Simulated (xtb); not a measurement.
**GFN2-xTB run of CH10NSi3 (SMILES [NH][SiH2][SiH2]C[SiH3])**

Aim: an optimisation with harmonic vibrations of CH10NSi3. 

The results are computed with xtb 6.7.1.

1 further run of the same task is left out (set aside as unsound or not needed).

## (1) The structure to begin with

CH10NSi3 has 15 atoms, charge 0, and is taken as a doublet. SMILES: `[NH][SiH2][SiH2]C[SiH3]`. The shape is that of a GFN2-xTB optimisation. This is one conformer, not always the lowest. The run starts from this shape.

Bond lengths: N1–Si2 1.639 Å, Si2–Si3 2.407 Å, Si3–C4 1.889 Å, C4–Si5 1.911 Å, N1–H6 1.008 Å, Si2–H7 1.474 Å, Si2–H8 1.465 Å, Si3–H9 1.470 Å, Si3–H10 1.463 Å, C4–H11 1.090 Å, C4–H12 1.091 Å, Si5–H13 1.470 Å, Si5–H14 1.466 Å, Si5–H15 1.453 Å. Some angles: N1–Si2–Si3 101.4°, Si2–Si3–C4 109.6°, Si3–C4–Si5 115.9°, N1–Si2–H7 128.5°, N1–Si2–H8 110.9°, Si3–Si2–H7 101.5°, Si3–Si2–H8 102.5°, Si2–N1–H6 123.4°, Si2–Si3–H9 106.5°, Si2–Si3–H10 109.8°.

## (2) An optimisation with harmonic vibrations at GFN2-xTB

mol.xyz reads:

```xyz
15

N     -2.26134    -0.51373    -0.28370
Si    -1.22362    -1.35384    -1.23369
Si     0.83901    -1.10785    -0.01824
C      1.33043     0.71490     0.03404
Si     0.18948     1.85932     1.05383
H     -2.80142    -0.93545     0.45537
H     -1.21787    -2.79682    -1.53204
H     -0.94756    -0.62638    -2.47484
H      1.84282    -1.90920    -0.73313
H      0.69768    -1.68593     1.31877
H      1.38151     1.09981    -0.98480
H      2.34309     0.78249     0.43420
H      0.83916     3.17650     1.12288
H      0.10435     1.32371     2.41626
H     -1.11571     1.97247     0.42507
```

Run with:

```sh
$ xtb --uhf 1 --ohess vtight --parallel 1 -- mol.xyz | tee out.txt
```

What it wrote:

```text
* xtb version 6.7.1
[...]
          :  # basis functions                  48          :
[...]
          :  # electrons                        31          :
[...]
          :  Hamiltonian                  GFN2-xTB          :
[...]
          :  net charge                          0          :
          :  unpaired electrons                  1          :
[...]
   *** convergence criteria satisfied after 15 iterations ***
[...]
   *** GEOMETRY OPTIMIZATION CONVERGED AFTER 19 ITERATIONS ***
[...]
   *** convergence criteria satisfied after 3 iterations ***
[...]
         ::                     SUMMARY                     ::
         :::::::::::::::::::::::::::::::::::::::::::::::::::::
         :: total energy             -15.281375852120 Eh    ::
         :: gradient norm              0.000051258328 Eh/a0 ::
         :: HOMO-LUMO gap              3.314834467205 eV    ::
         ::.................................................::
         :: SCC energy               -15.455474203321 Eh    ::
         :: -> isotropic ES            0.046228027728 Eh    ::
         :: -> anisotropic ES          0.010311714392 Eh    ::
         :: -> anisotropic XC          0.002053176256 Eh    ::
         :: -> dispersion             -0.011846982449 Eh    ::
         :: repulsion energy           0.174098351202 Eh    ::
         :: add. restraining           0.000000000000 Eh    ::
         :: total charge              -0.000000000000 e     ::
         :::::::::::::::::::::::::::::::::::::::::::::::::::::
[...]
        16        1.0000           -0.3186822              -8.6718 (HOMO)
        17                         -0.1968643              -5.3570 (LUMO)
[...]
     #   Z          covCN         q      C6AA      α(0)
     1   7 N        1.682    -0.440    32.331     8.400
     2  14 Si       3.558     0.371   102.137    19.456
     3  14 Si       3.657     0.431    99.178    19.090
     4   6 C        3.598    -0.253    26.342     7.426
     5  14 Si       3.671     0.449    98.608    19.029
     6   1 H        0.861     0.138     1.484     1.908
     7   1 H        0.915    -0.128     6.656     4.035
     8   1 H        0.918    -0.128     6.650     4.033
     9   1 H        0.916    -0.104     5.692     3.732
    10   1 H        0.918    -0.099     5.534     3.679
    11   1 H        0.925     0.020     2.727     2.583
    12   1 H        0.925     0.018     2.768     2.602
    13   1 H        0.916    -0.100     5.580     3.695
    14   1 H        0.917    -0.106     5.797     3.766
[...]
molecular dipole:
                 x           y           z       tot (Debye)
 q only:        0.629       0.026       0.444
   full:        1.002      -0.449       0.112       2.805
molecular quadrupole (traceless):
[...]
 projected vibrational frequencies (cm⁻¹)
eigval :       -0.00    -0.00    -0.00     0.00     0.00     0.00
eigval :       20.78    37.66   101.14   118.01   133.55   191.57
eigval :      287.54   314.85   363.90   453.23   488.94   499.13
eigval :      520.11   545.52   585.73   645.92   693.28   710.85
Molecule has no symmetry elements
It seems to be the C1 point group
eigval :      768.50   779.13   785.27   797.28   805.50   824.46
eigval :      827.54  1009.41  1120.38  1157.04  1444.67  2127.79
[...]
         ::                  THERMODYNAMIC                  ::
         :::::::::::::::::::::::::::::::::::::::::::::::::::::
         :: total free energy         -15.221293549064 Eh   ::
         ::.................................................::
         :: total energy              -15.281375852119 Eh   ::
         :: zero point energy           0.095677710536 Eh   ::
         :: G(RRHO) w/o ZPVE           -0.035595407481 Eh   ::
         :: G(RRHO) contrib.            0.060082303055 Eh   ::
         :::::::::::::::::::::::::::::::::::::::::::::::::::::
[...]
          | TOTAL ENERGY              -15.281375852119 Eh   |
          | TOTAL ENTHALPY            -15.174010134753 Eh   |
          | TOTAL FREE ENERGY         -15.221293549064 Eh   |
          | GRADIENT NORM               0.000051234275 Eh/α |
[...]
```

Standard error:

```text
normal termination of xtb
```

It also wrote xtbopt.xyz:

```text
15
 energy: -15.281375852120 gnorm: 0.000051258328 xtb: 6.7.1
N           -2.26517315830247       -0.51794434940039       -0.28940326352515
Si          -1.22204113762439       -1.35163808452450       -1.23885281325766
Si           0.83408385814808       -1.10868565047177       -0.01227879994746
C            1.32744499072060        0.71394579782659        0.02950798484404
Si           0.19635012018590        1.85936197288552        1.05856863248153
H           -2.80824956692573       -0.94322304742045        0.44543986329485
H           -1.21186114191266       -2.79324900248328       -1.54533616649753
H           -0.94138089228704       -0.61618668430461       -2.47424235148495
H            1.84110460700452       -1.91711414740144       -0.71491546331583
H            0.68409607443181       -1.67720930985067        1.32815907830355
H            1.36728254428894        1.09607958152419       -0.99088927990066
H            2.34429919756170        0.78303124331765        0.41880823139483
H            0.83664345892100        3.18218992972726        1.10714452597342
H            0.13818675626759        1.33345212752475        2.42632123197359
H           -1.12077571054750        1.95718962296384        0.45194858962850
```

It took 1.1 s on 1 thread of Intel Xeon Platinum 8488C (Sapphire Rapids), shared host.

## (3) Results

At GFN2-xTB:

| quantity | value |
| --- | --- |
| total energy at the end | -15.28138 Eh |
| dipole moment | 2.81 D |
| HOMO energy (partly filled) | -8.67 eV |
| LUMO energy | -5.36 eV |
| dispersion energy | -31.10 kJ/mol |
| mean polarisability (D4 model) | 106.8 bohr³ |
| lowest harmonic wavenumber | 21 cm⁻¹ |
| highest harmonic wavenumber | 3453 cm⁻¹ |
| zero-point energy | 251.2 kJ/mol |

What this shows: At the final geometry: Bond lengths: N1–Si2 1.638 Å, Si2–Si3 2.406 Å, Si3–C4 1.889 Å, C4–Si5 1.911 Å, N1–H6 1.008 Å, Si2–H7 1.474 Å, Si2–H8 1.465 Å, Si3–H9 1.470 Å, Si3–H10 1.464 Å, C4–H11 1.090 Å, C4–H12 1.091 Å, Si5–H13 1.470 Å, Si5–H14 1.467 Å, Si5–H15 1.453 Å. Some angles: N1–Si2–Si3 101.4°, Si2–Si3–C4 109.4°, Si3–C4–Si5 115.8°, N1–Si2–H7 128.5°, N1–Si2–H8 110.8°, Si3–Si2–H7 101.5°, Si3–Si2–H8 102.4°, Si2–N1–H6 123.4°, Si2–Si3–H9 106.6°, Si2–Si3–H10 109.9°. All 39 modes are real, though the softest (21 cm⁻¹) is within numerical noise.
